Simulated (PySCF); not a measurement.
# C2H6OSi2: core binding energies at several levels of theory, part 3 of 4

PySCF 2.14.0. Atoms count from 0. The steps go on from the part before.

## (6) Core holes by ΔSCF: HF, X2C

Job settings and geometry (Å):

```
{"job": {"kind": "xps", "xc": "HF"}, "charge": 0, "multiplicity": 1}
C      2.178907     0.101465     1.305489
C      1.480513    -0.385610     0.433328
Si     0.286892    -0.998675    -0.829902
Si    -1.479996     0.535416    -0.545775
O     -1.448869     0.966318     1.066264
H      2.818747     0.513729     2.066216
H     -0.084320    -2.405739    -0.493004
H      0.929558    -0.969279    -2.177749
H     -2.820322    -0.046033    -0.838264
H     -1.257067     1.701569    -1.458618
H     -0.565920     0.961112     1.456252
```

Method: delta-SCF UKS HF, pcX-2 on the ionised atom, pcseg-1 elsewhere, spin-free X2C.

Standard output:

```text
ground state, core basis on atom 0 (C), 139 functions
  cycle   1  E = -732.96107185  |g| = 5.52e-01
  cycle   2  E = -733.03504356  |g| = 2.97e-01
  cycle   3  E = -733.05300847  |g| = 7.15e-02
  cycle   4  E = -733.05473434  |g| = 1.07e-02
  cycle   5  E = -733.05479349  |g| = 2.93e-03
  cycle   6  E = -733.05479698  |g| = 1.41e-03
  cycle   7  E = -733.05479776  |g| = 3.97e-04
  E(ground) = -733.05479776 Eh
hole in C 1s of atom 0
  cycle   1  E = -721.79319426  |g| = 1.49e+00
  cycle   2  E = -722.03115914  |g| = 9.74e-01
  cycle   3  E = -722.34776788  |g| = 2.05e-01
  cycle   4  E = -722.36646977  |g| = 5.63e-02
  cycle   5  E = -722.36893032  |g| = 2.75e-02
  cycle   6  E = -722.37132177  |g| = 2.46e-02
  cycle   7  E = -722.37470781  |g| = 2.18e-02
  cycle   8  E = -722.37946887  |g| = 1.55e-02
  cycle   9  E = -722.38049972  |g| = 5.48e-03
  cycle  10  E = -722.38043372  |g| = 5.81e-03
  cycle  11  E = -722.38057217  |g| = 7.52e-04
  cycle  12  E = -722.38057410  |g| = 3.05e-04
  E(ion) = -722.38057410 Eh   <S^2> = 1.1982   hole on atom = 1.000   binding energy = 290.460 eV
ground state, core basis on atom 1 (C), 139 functions
  cycle   1  E = -733.05644614  |g| = 2.75e-02
  cycle   2  E = -733.05652404  |g| = 9.18e-03
  cycle   3  E = -733.05653908  |g| = 5.72e-03
  cycle   4  E = -733.05654694  |g| = 3.63e-04
  E(ground) = -733.05654694 Eh
hole in C 1s of atom 1
  cycle   1  E = -721.81444458  |g| = 1.49e+00
  cycle   2  E = -722.02397714  |g| = 9.93e-01
  cycle   3  E = -722.35761082  |g| = 2.28e-01
  cycle   4  E = -722.37991886  |g| = 5.10e-02
  cycle   5  E = -722.38216462  |g| = 2.70e-02
  cycle   6  E = -722.38448641  |g| = 2.51e-02
  cycle   7  E = -722.38813783  |g| = 2.31e-02
  cycle   8  E = -722.39460407  |g| = 1.60e-02
  cycle   9  E = -722.39535208  |g| = 8.49e-03
  cycle  10  E = -722.39501887  |g| = 1.01e-02
  cycle  11  E = -722.39553468  |g| = 1.41e-03
  cycle  12  E = -722.39554347  |g| = 4.58e-04
  E(ion) = -722.39554347 Eh   <S^2> = 1.2537   hole on atom = 1.000   binding energy = 290.101 eV
ground state, core basis on atom 2 (Si), 150 functions
  cycle   1  E = -733.11882624  |g| = 7.26e-02
  cycle   2  E = -733.11901314  |g| = 7.47e-03
  cycle   3  E = -733.11902431  |g| = 3.57e-03
  cycle   4  E = -733.11902755  |g| = 1.18e-03
  cycle   5  E = -733.11902806  |g| = 3.58e-04
  E(ground) = -733.11902806 Eh
hole in Si 1s of atom 2
  cycle   1  E = -664.16042800  |g| = 4.32e+00
  cycle   2  E = -665.09880473  |g| = 1.02e+00
  cycle   3  E = -665.20967401  |g| = 1.48e-01
  cycle   4  E = -665.21640011  |g| = 7.88e-02
  cycle   5  E = -665.21952891  |g| = 8.95e-03
  cycle   6  E = -665.21959070  |g| = 3.53e-03
  cycle   7  E = -665.21961045  |g| = 1.93e-03
  cycle   8  E = -665.21962018  |g| = 1.25e-03
  cycle   9  E = -665.21962519  |g| = 8.63e-04
  cycle  10  E = -665.21962843  |g| = 7.13e-04
  cycle  11  E = -665.21963095  |g| = 6.73e-04
  cycle  12  E = -665.21963491  |g| = 6.29e-04
  cycle  13  E = -665.21965229  |g| = 3.92e-04
  E(ion) = -665.21965229 Eh   <S^2> = 0.7573   hole on atom = 1.000   binding energy = 1847.636 eV
hole in Si 2p of atom 2
  cycle   1  E = -728.87147600  |g| = 1.21e+00
  cycle   2  E = -729.15214874  |g| = 4.29e-01
  cycle   3  E = -729.19469797  |g| = 9.30e-02
  cycle   4  E = -729.19842861  |g| = 3.41e-02
  cycle   5  E = -729.19911013  |g| = 7.29e-03
  cycle   6  E = -729.19918249  |g| = 4.09e-03
  cycle   7  E = -729.19922208  |g| = 2.39e-03
  cycle   8  E = -729.19924075  |g| = 1.79e-03
  cycle   9  E = -729.19925221  |g| = 1.57e-03
  cycle  10  E = -729.19926363  |g| = 1.48e-03
  cycle  11  E = -729.19928568  |g| = 1.37e-03
  cycle  12  E = -729.19935198  |g| = 9.80e-04
  cycle  13  E = -729.19939549  |g| = 4.82e-04
  cycle  14  E = -729.19939895  |g| = 2.19e-04
  E(ion) = -729.19939895 Eh   <S^2> = 0.7836   hole on atom = 1.002   binding energy = 106.659 eV
  2p3/2 = 106.448 eV   2p1/2 = 107.042 eV
ground state, core basis on atom 3 (Si), 150 functions
  cycle   1  E = -733.12628700  |g| = 7.61e-02
  cycle   2  E = -733.12659356  |g| = 8.06e-03
  cycle   3  E = -733.12660815  |g| = 1.96e-03
  cycle   4  E = -733.12660951  |g| = 6.99e-04
  cycle   5  E = -733.12660975  |g| = 2.69e-04
  E(ground) = -733.12660975 Eh
hole in Si 1s of atom 3
  cycle   1  E = -664.16270336  |g| = 4.32e+00
  cycle   2  E = -665.10919670  |g| = 1.01e+00
  cycle   3  E = -665.21144443  |g| = 1.10e-01
  cycle   4  E = -665.21470254  |g| = 4.72e-02
  cycle   5  E = -665.21558998  |g| = 8.36e-03
  cycle   6  E = -665.21565166  |g| = 3.68e-03
  cycle   7  E = -665.21567066  |g| = 2.10e-03
  cycle   8  E = -665.21567786  |g| = 1.16e-03
  cycle   9  E = -665.21568172  |g| = 4.69e-04
  E(ion) = -665.21568172 Eh   <S^2> = 0.7546   hole on atom = 1.000   binding energy = 1847.950 eV
hole in Si 2p of atom 3
  cycle   1  E = -728.87770521  |g| = 1.21e+00
  cycle   2  E = -729.16642765  |g| = 4.09e-01
  cycle   3  E = -729.19870035  |g| = 4.98e-02
  cycle   4  E = -729.19968585  |g| = 2.77e-02
  cycle   5  E = -729.20008853  |g| = 7.56e-03
  cycle   6  E = -729.20017666  |g| = 4.33e-03
  cycle   7  E = -729.20021283  |g| = 2.44e-03
  cycle   8  E = -729.20022454  |g| = 1.06e-03
  cycle   9  E = -729.20022775  |g| = 3.32e-04
  E(ion) = -729.20022775 Eh   <S^2> = 0.7607   hole on atom = 1.002   binding energy = 106.842 eV
  2p3/2 = 106.652 eV   2p1/2 = 107.247 eV
ground state, core basis on atom 4 (O), 139 functions
  cycle   1  E = -733.08547479  |g| = 3.52e-02
  cycle   2  E = -733.08558119  |g| = 7.69e-03
  cycle   3  E = -733.08559007  |g| = 4.36e-03
  cycle   4  E = -733.08559338  |g| = 5.35e-04
  cycle   5  E = -733.08559357  |g| = 1.81e-04
  E(ground) = -733.08559357 Eh
hole in O 1s of atom 4
  cycle   1  E = -712.51644697  |g| = 2.20e+00
  cycle   2  E = -713.05273495  |g| = 1.14e+00
  cycle   3  E = -713.32368200  |g| = 9.70e-02
  cycle   4  E = -713.32639172  |g| = 1.96e-02
  cycle   5  E = -713.32675460  |g| = 9.09e-03
  cycle   6  E = -713.32685078  |g| = 3.34e-03
  cycle   7  E = -713.32686101  |g| = 1.62e-03
  cycle   8  E = -713.32686327  |g| = 4.93e-04
  E(ion) = -713.32686327 Eh   <S^2> = 0.7680   hole on atom = 1.000   binding energy = 537.662 eV
```

Run time: 41 s. Hardware: 1 thread of Arm Neoverse N1, shared host; peak memory 0.57 GiB.

Binding energies by hole, beside the orbital energy of the ground state; the difference holds orbital relaxation and, for a density functional, its self-interaction error:

```
       hole  stands for                   environment  ΔSCF (eV; 2p as the shell's mean)  −ε (eV)   ⟨S²⟩
  C1s on C0          C0        terminal alkyne carbon                  290.46 (doubtful)    306.5  1.198
  C1s on C1          C1                 alkyne carbon                  290.10 (doubtful)    305.9  1.254
Si1s on Si2         Si2  silicon bonded to C, Si, 2 H                            1847.64   1876.5  0.757
Si2p on Si2         Si2  silicon bonded to C, Si, 2 H                             106.65    115.6  0.784
Si1s on Si3         Si3  silicon bonded to O, Si, 2 H                            1847.95   1876.6  0.755
Si2p on Si3         Si3  silicon bonded to O, Si, 2 H                             106.85    115.6  0.761
  O1s on O4          O4        oxygen bonded to Si, H                             537.66    559.7  0.768
```

Doubtful: the ion did not converge, its hole moved, or its ⟨S²⟩ is well above 0.75.

With the spin-orbit splitting: Si2 2p3/2 106.45, 2p1/2 107.04 eV; Si3 2p3/2 106.65, 2p1/2 107.25 eV. The table gives each 2p level as the mean over the whole 2p shell (two parts 2p3/2, one part 2p1/2), which differs a little from the single hole in the log.

## (7) Core holes by ΔSCF: SCAN, X2C

Same as in step 6 but for these lines:

```diff
@@ -1,2 +1,2 @@
-{"job": {"kind": "xps", "xc": "HF"}, "charge": 0, "multiplicity": 1}
+{"job": {"kind": "xps", "basis": "pcX-1"}, "charge": 0, "multiplicity": 1}
 C      2.178907     0.101465     1.305489
```

With the program's defaults for keys left out, this is: delta-SCF UKS SCAN, pcX-1 on the ionised atom, pcseg-1 elsewhere, spin-free X2C.

Standard output:

```text
ground state, core basis on atom 0 (C), 118 functions
  cycle   1  E = -734.92977020  |g| = 7.56e-01
  cycle   2  E = -734.55842413  |g| = 1.51e+00
  cycle   3  E = -735.04217028  |g| = 1.74e-01
  cycle   4  E = -735.04894602  |g| = 6.28e-02
  cycle   5  E = -735.04954183  |g| = 4.45e-02
  cycle   6  E = -735.05005539  |g| = 1.45e-02
  cycle   7  E = -735.05011282  |g| = 1.38e-03
  cycle   8  E = -735.05011432  |g| = 2.44e-04
  E(ground) = -735.11978624 Eh
hole in C 1s of atom 0
  cycle   1  E = -723.78737327  |g| = 1.50e+00
  cycle   2  E = -719.91387038  |g| = 2.50e+00
  cycle   3  E = -723.80404609  |g| = 9.31e-01
  cycle   4  E = -724.09918844  |g| = 7.39e-01
  cycle   5  E = -724.32079303  |g| = 3.03e-01
  cycle   6  E = -724.36383131  |g| = 7.68e-02
  cycle   7  E = -724.36707043  |g| = 3.99e-02
  cycle   8  E = -724.36789628  |g| = 1.32e-02
  cycle   9  E = -724.36818541  |g| = 7.34e-03
  cycle  10  E = -724.36832807  |g| = 4.32e-03
  cycle  11  E = -724.36838533  |g| = 1.84e-03
  cycle  12  E = -724.36839016  |g| = 8.43e-04
  cycle  13  E = -724.36839041  |g| = 2.24e-04
  E(ion) = -724.43661913 Eh   <S^2> = 0.8431   hole on atom = 1.000   binding energy = 290.704 eV
ground state, core basis on atom 1 (C), 118 functions
  cycle   1  E = -735.04804010  |g| = 6.57e-02
  cycle   2  E = -735.03993724  |g| = 1.85e-01
  cycle   3  E = -735.04904786  |g| = 8.46e-03
  cycle   4  E = -735.04907003  |g| = 3.37e-03
  cycle   5  E = -735.04907150  |g| = 1.21e-03
  cycle   6  E = -735.04907136  |g| = 3.15e-04
  E(ground) = -735.11862183 Eh
hole in C 1s of atom 1
  cycle   1  E = -723.79665580  |g| = 1.50e+00
  cycle   2  E = -719.67696364  |g| = 2.69e+00
  cycle   3  E = -723.78259758  |g| = 9.73e-01
  cycle   4  E = -724.14705583  |g| = 6.98e-01
  cycle   5  E = -724.33287813  |g| = 2.81e-01
  cycle   6  E = -724.35928893  |g| = 1.26e-01
  cycle   7  E = -724.36994824  |g| = 2.86e-02
  cycle   8  E = -724.37068575  |g| = 1.16e-02
  cycle   9  E = -724.37106921  |g| = 7.86e-03
  cycle  10  E = -724.37130153  |g| = 4.67e-03
  cycle  11  E = -724.37137274  |g| = 1.90e-03
  cycle  12  E = -724.37137647  |g| = 6.77e-04
  cycle  13  E = -724.37137864  |g| = 1.81e-04
  E(ion) = -724.43915920 Eh   <S^2> = 0.8626   hole on atom = 1.000   binding energy = 290.603 eV
ground state, core basis on atom 2 (Si), 130 functions
  cycle   1  E = -735.14354519  |g| = 1.84e-01
  cycle   2  E = -735.14074049  |g| = 1.13e-01
  cycle   3  E = -735.13438498  |g| = 1.88e-01
  cycle   4  E = -735.14405882  |g| = 1.33e-02
  cycle   5  E = -735.14410647  |g| = 4.75e-03
  cycle   6  E = -735.14411196  |g| = 9.91e-04
  cycle   7  E = -735.14411086  |g| = 3.40e-04
  E(ground) = -735.17120705 Eh
hole in Si 1s of atom 2
  cycle   1  E = -666.20329357  |g| = 4.35e+00
  cycle   2  E = -666.04617050  |g| = 2.20e+00
  cycle   3  E = -666.18353324  |g| = 1.32e+00
  cycle   4  E = -667.01859975  |g| = 6.70e-01
  cycle   5  E = -667.22984830  |g| = 2.64e-01
  cycle   6  E = -667.26377536  |g| = 1.04e-01
  cycle   7  E = -667.26777278  |g| = 3.32e-02
  cycle   8  E = -667.26827029  |g| = 9.04e-03
  cycle   9  E = -667.26832294  |g| = 2.16e-03
  cycle  10  E = -667.26832574  |g| = 5.26e-04
  cycle  11  E = -667.26832588  |g| = 2.81e-04
  E(ion) = -667.30413258 Eh   <S^2> = 0.7523   hole on atom = 1.000   binding energy = 1846.757 eV
hole in Si 2p of atom 2
  cycle   1  E = -730.85880446  |g| = 1.23e+00
  cycle   2  E = -730.49085268  |g| = 1.24e+00
  cycle   3  E = -730.88345425  |g| = 7.32e-01
  cycle   4  E = -731.16233375  |g| = 2.18e-01
  cycle   5  E = -731.18152084  |g| = 1.14e-01
  cycle   6  E = -731.18712955  |g| = 4.14e-02
  cycle   7  E = -731.18793936  |g| = 9.52e-03
  cycle   8  E = -731.18798343  |g| = 2.87e-03
  cycle   9  E = -731.18798998  |g| = 7.11e-04
  cycle  10  E = -731.18799112  |g| = 3.84e-04
  E(ion) = -731.22689775 Eh   <S^2> = 0.7519   hole on atom = 1.002   binding energy = 107.330 eV
  2p3/2 = 107.093 eV   2p1/2 = 107.714 eV
ground state, core basis on atom 3 (Si), 130 functions
  cycle   1  E = -735.14458707  |g| = 1.83e-01
  cycle   2  E = -735.14427836  |g| = 5.67e-02
  cycle   3  E = -735.14219732  |g| = 1.02e-01
  cycle   4  E = -735.14488723  |g| = 2.32e-02
  cycle   5  E = -735.14500806  |g| = 8.32e-03
  cycle   6  E = -735.14502237  |g| = 1.10e-03
  cycle   7  E = -735.14502375  |g| = 1.35e-04
  E(ground) = -735.17185888 Eh
hole in Si 1s of atom 3
  cycle   1  E = -666.19753064  |g| = 4.35e+00
  cycle   2  E = -664.69367583  |g| = 2.44e+00
  cycle   3  E = -657.60664382  |g| = 3.20e+00
  cycle   4  E = -666.87376669  |g| = 8.50e-01
  cycle   5  E = -667.07533456  |g| = 6.56e-01
  cycle   6  E = -667.23376996  |g| = 1.94e-01
  cycle   7  E = -667.24390362  |g| = 1.52e-01
  cycle   8  E = -667.25551160  |g| = 4.41e-02
  cycle   9  E = -667.25656150  |g| = 5.64e-03
  cycle  10  E = -667.25658206  |g| = 9.84e-04
  cycle  11  E = -667.25658364  |g| = 4.35e-04
  E(ion) = -667.29196380 Eh   <S^2> = 0.7523   hole on atom = 1.000   binding energy = 1847.106 eV
hole in Si 2p of atom 3
  cycle   1  E = -730.85443337  |g| = 1.23e+00
  cycle   2  E = -730.27448805  |g| = 1.33e+00
  cycle   3  E = -731.02783810  |g| = 4.58e-01
  cycle   4  E = -731.14204252  |g| = 2.51e-01
  cycle   5  E = -731.15456730  |g| = 2.02e-01
  cycle   6  E = -731.17765424  |g| = 2.81e-02
  cycle   7  E = -731.17809401  |g| = 1.03e-02
  cycle   8  E = -731.17813178  |g| = 5.47e-03
  cycle   9  E = -731.17814446  |g| = 1.37e-03
  cycle  10  E = -731.17814528  |g| = 2.60e-04
  E(ion) = -731.21686970 Eh   <S^2> = 0.7516   hole on atom = 1.002   binding energy = 107.621 eV
  2p3/2 = 107.373 eV   2p1/2 = 107.995 eV
ground state, core basis on atom 4 (O), 118 functions
  cycle   1  E = -735.04952289  |g| = 3.66e-02
  cycle   2  E = -735.04951057  |g| = 2.97e-02
  cycle   3  E = -735.04977328  |g| = 1.49e-02
  cycle   4  E = -735.04980457  |g| = 9.69e-03
  cycle   5  E = -735.04983045  |g| = 2.32e-03
  cycle   6  E = -735.04983215  |g| = 4.47e-04
  E(ground) = -735.11600137 Eh
hole in O 1s of atom 4
  cycle   1  E = -714.45287586  |g| = 2.21e+00
  cycle   2  E = -713.42462640  |g| = 2.36e+00
  cycle   3  E = -715.11114809  |g| = 5.33e-01
  cycle   4  E = -715.18344671  |g| = 3.31e-01
  cycle   5  E = -715.24067973  |g| = 1.88e-01
  cycle   6  E = -715.25673203  |g| = 8.86e-02
  cycle   7  E = -715.26093165  |g| = 9.67e-03
  cycle   8  E = -715.26099387  |g| = 2.93e-03
  cycle   9  E = -715.26099997  |g| = 9.84e-04
  cycle  10  E = -715.26100172  |g| = 2.96e-04
  E(ion) = -715.32883106 Eh   <S^2> = 0.7612   hole on atom = 1.000   binding energy = 538.436 eV
```

Wall time 44 s (1 thread of Arm Neoverse N1, shared host); peak memory 0.57 GiB.

The holes in one table. −ε is the ground-state orbital energy:

```
       hole  stands for                   environment  ΔSCF (eV; 2p as the shell's mean)  −ε (eV)   ⟨S²⟩
  C1s on C0          C0        terminal alkyne carbon                             290.70    274.1  0.843
  C1s on C1          C1                 alkyne carbon                  290.60 (doubtful)    273.8  0.863
Si1s on Si2         Si2  silicon bonded to C, Si, 2 H                            1846.76   1793.8  0.752
Si2p on Si2         Si2  silicon bonded to C, Si, 2 H                             107.30     96.7  0.752
Si1s on Si3         Si3  silicon bonded to O, Si, 2 H                            1847.11   1794.0  0.752
Si2p on Si3         Si3  silicon bonded to O, Si, 2 H                             107.58     96.8  0.752
  O1s on O4          O4        oxygen bonded to Si, H                             538.44    516.4  0.761
```

Doubtful: the ion did not converge, its hole moved, or its ⟨S²⟩ is well above 0.75. Rows just under that mark are hardly safer.

With the spin-orbit splitting: Si2 2p3/2 107.09, 2p1/2 107.71 eV; Si3 2p3/2 107.37, 2p1/2 107.99 eV. The table gives each 2p level as the mean over the whole 2p shell (two parts 2p3/2, one part 2p1/2), which differs a little from the single hole in the log.

(Continued in part 4 of 4.)
